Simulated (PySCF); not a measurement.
**MoNI: relaxation and vibrations of the singlet**

The task is one start of a wider search on MoNI: the singlet, built as bent. It is relaxed, tested by its Hessian and followed downhill if it is a saddle.

Computed with PySCF 2.14.0. Level: PBE0, basis Mo def2-TZVP with ECP28, N def2-TZVP, I def2-TZVP with ECP28, scalar-relativistic core potentials, no spin–orbit coupling, density fitting.

### Step 1. The system as given

3 atoms, charge 0, spin multiplicity 1.

Bond lengths: Mo1–N2 1.810 Å, Mo1–I3 2.710 Å. Angles: N2–Mo1–I3 110.0°.

```xyz
3
charge 0 multiplicity 1
Mo   -1.0927    0.0000   -0.8869
N    -2.5754    0.0000    0.1513
I     1.1272    0.0000    0.6675
```

### Step 2. Bent start, singlet: relaxation

One driver script runs all steps and calls PySCF; scf.py shows how it sets up the SCF of each step. The optimiser is the driver's own. Before each start the driver seeks the lowest SCF state from one or more starting densities and follows internal instabilities, so scf.py alone need not reach the same state.

The program finds Cs symmetry in the start, which this walk keeps.

File scf.py:

```python
from pyscf import gto, scf, dft
mol = gto.M(atom='''
Mo    -1.092708     0.000000    -0.886879
N     -2.575408     0.000000     0.151321
I      1.127192     0.000000     0.667521''',
    basis={'Mo': 'def2-TZVP', 'N': 'def2-TZVP', 'I': 'def2-TZVP'},
    ecp={'Mo': 'def2-TZVP', 'I': 'def2-TZVP'},
    charge=0, spin=0)
mf = dft.RKS(mol, xc='PBE0')
mf.grids.atom_grid = (50, 194)
aux = {'Mo': 'def2-universal-JKFIT', 'N': 'def2-universal-JKFIT', 'I': 'def2-universal-JKFIT'}
mf = mf.density_fit(auxbasis=aux)
mf.kernel()
```

Steps of the walk:

```tsv
step	energy (Eh)	change (kJ/mol)	largest symmetric gradient (Eh/bohr)
0	-420.560638	0.00	0.12931
1	-420.599492	-102.01	0.02298
2	-420.600008	-103.36	0.00933
3	-420.600157	-103.76	0.00130
4	-420.600164	-103.78	0.00025
5	-420.600166	-103.78	0.00027
```

The walk needed 9.8 s of wall time on 4 threads, shared host.

Geometry (Å) and forces (eV/Å) at some steps:

```
step 0
Mo  -1.093   0.000  -0.887  -5.830   0.000   5.582
N   -2.575   0.000   0.151   6.650   0.000  -4.859
I    1.127   0.000   0.668  -0.820   0.000  -0.723
step 1
Mo  -1.155   0.000  -0.790   1.180   0.000  -0.250
N   -2.482   0.000   0.081  -0.859   0.000   0.500
I    1.096   0.000   0.642  -0.321   0.000  -0.250
step 3
Mo  -1.134   0.000  -0.776  -0.027   0.000   0.054
N   -2.491   0.000   0.079   0.067   0.000  -0.029
I    1.085   0.000   0.630  -0.040   0.000  -0.025
step 5
Mo  -1.133   0.000  -0.777   0.007   0.000  -0.013
N   -2.487   0.000   0.080  -0.006   0.000   0.015
I    1.079   0.000   0.629  -0.001   0.000  -0.002
```

It settles in Cs symmetry, 103.8 kJ/mol below the start, after 5 steps: Mo–I 2.622 Å, Mo–N 1.603 Å; I–Mo–N 115.2°.

### Step 3. Is it a minimum? Harmonic modes

On the finer grid the gradient is checked again; gradients at displacements of ±0.01 bohr then give force constants and infrared intensities.

Edit scf.py of step 2 so:

```diff
@@ -3,3 +3,3 @@
-Mo    -1.092708     0.000000    -0.886879
-N     -2.575408     0.000000     0.151321
-I      1.127192     0.000000     0.667521''',
+Mo    -1.096319     0.000000    -0.801319
+N     -2.447001     0.000000     0.062545
+I      1.112641     0.000000     0.609720''',
@@ -10 +10 @@
-mf.grids.atom_grid = (50, 194)
+mf.grids.atom_grid = (75, 302)
```

The driver hands on the density of the step before, so the log starts near convergence.

SCF at the final geometry:

```text
init E= -420.600068960542
  HOMO = -0.215295337119418  LUMO = -0.117015841505662  gap/eV = 2.67432
cycle= 1 E= -420.600068960619  delta_E= -7.78e-11  |g|= 6.46e-06  |ddm|= 2.9e-05
  HOMO = -0.21529592513239  LUMO = -0.117016698462954  gap/eV = 2.67431
Extra cycle  E= -420.600068960611  delta_E= 8.41e-12  |g|= 1.4e-05  |ddm|= 2.01e-05
converged SCF energy = -420.600068960611
```

The whole step took 32 s.

Geometry: Cs; Mo–I 2.621 Å, Mo–N 1.603 Å; I–Mo–N 114.8°.

Modes, for the most abundant isotopes:

```csv
symmetry,ω (cm⁻¹),IR (km/mol),μ (u),type
a',135,1.9,18.98,bend
a',244,30.4,58.08,mixed
a',1195,122,15.66,stretch
```

No imaginary mode, so this is a minimum.

Constants and moments:

```yaml
Dipole_moment: 4.62 D
Highest_occupied_level: -5.86 eV
Lowest_empty_level: -3.18 eV
Rotational_constants: 0.7077, 0.03789, 0.03596 cm⁻¹
Zero-point_energy: 9.4 kJ/mol
Principal_polarisabilities: 56.6, 101.5, 121.6 bohr³
Atomisation_energy_without_zero-point_energy: 679 kJ/mol
Principal_traceless_quadrupole_moments_about_the_centre_of_mass: -13.21, -1.83, 15.04 D Å
Entropy_at_298.15_K_and_1_bar: 309.4 J/(mol K)
Heat_capacity_Cp_at_298.15_K: 49.6 J/(mol K)
Enthalpy_at_298.15_K_above_0_K: 13.02 kJ/mol
Rotational_symmetry_number: 1
```

Populations by atom (charges in e):

```tsv
atom	Mulliken	Löwdin	polar tensor	Mayer order to Mo1
Mo1	0.83	0.17	1.03	–
N2	-0.47	-0.23	-0.62	2.89
I3	-0.36	0.05	-0.42	1.10
```

Mulliken populations on Mo1 (outside its core potential): s 2.30, p 6.15, d 4.68, f 0.03.

### Step 4. Would spin polarisation lower it?

At the lowest minimum the closed shell is tested against spin polarisation, on the (50, 194) grid. It is unstable: an open-shell solution lies lower. That solution was not followed to a minimum here.

### Step 5. Outcome

```
                            quantity                                                           value
                             minimum  singlet, Cs (closed shell, unstable towards spin polarisation)
                            geometry                       Mo–I 2.621 Å, Mo–N 1.603 Å; I–Mo–N 114.8°
                  wavenumbers (cm⁻¹)                                   135 (a'), 244 (a'), 1195 (a')
                       dipole moment                                                          4.62 D
highest occupied, lowest empty level                                                 -5.86, -3.18 eV
          polar-tensor charge of Mo1                                                         +1.03 e
                   zero-point energy                                                      9.4 kJ/mol
```

**Reading.** The bent start keeps its Cs symmetry and ends in a minimum. The strongest infrared band lies at 1195 cm⁻¹ (a', stretch). Other starts or spin states, not run here, may lie lower. A stability analysis at the minimum finds the closed shell unstable towards spin polarisation: an open-shell solution lies lower, and these values are not those of the lowest state. Spin–orbit coupling is left out.

The search up to here took 49 s.
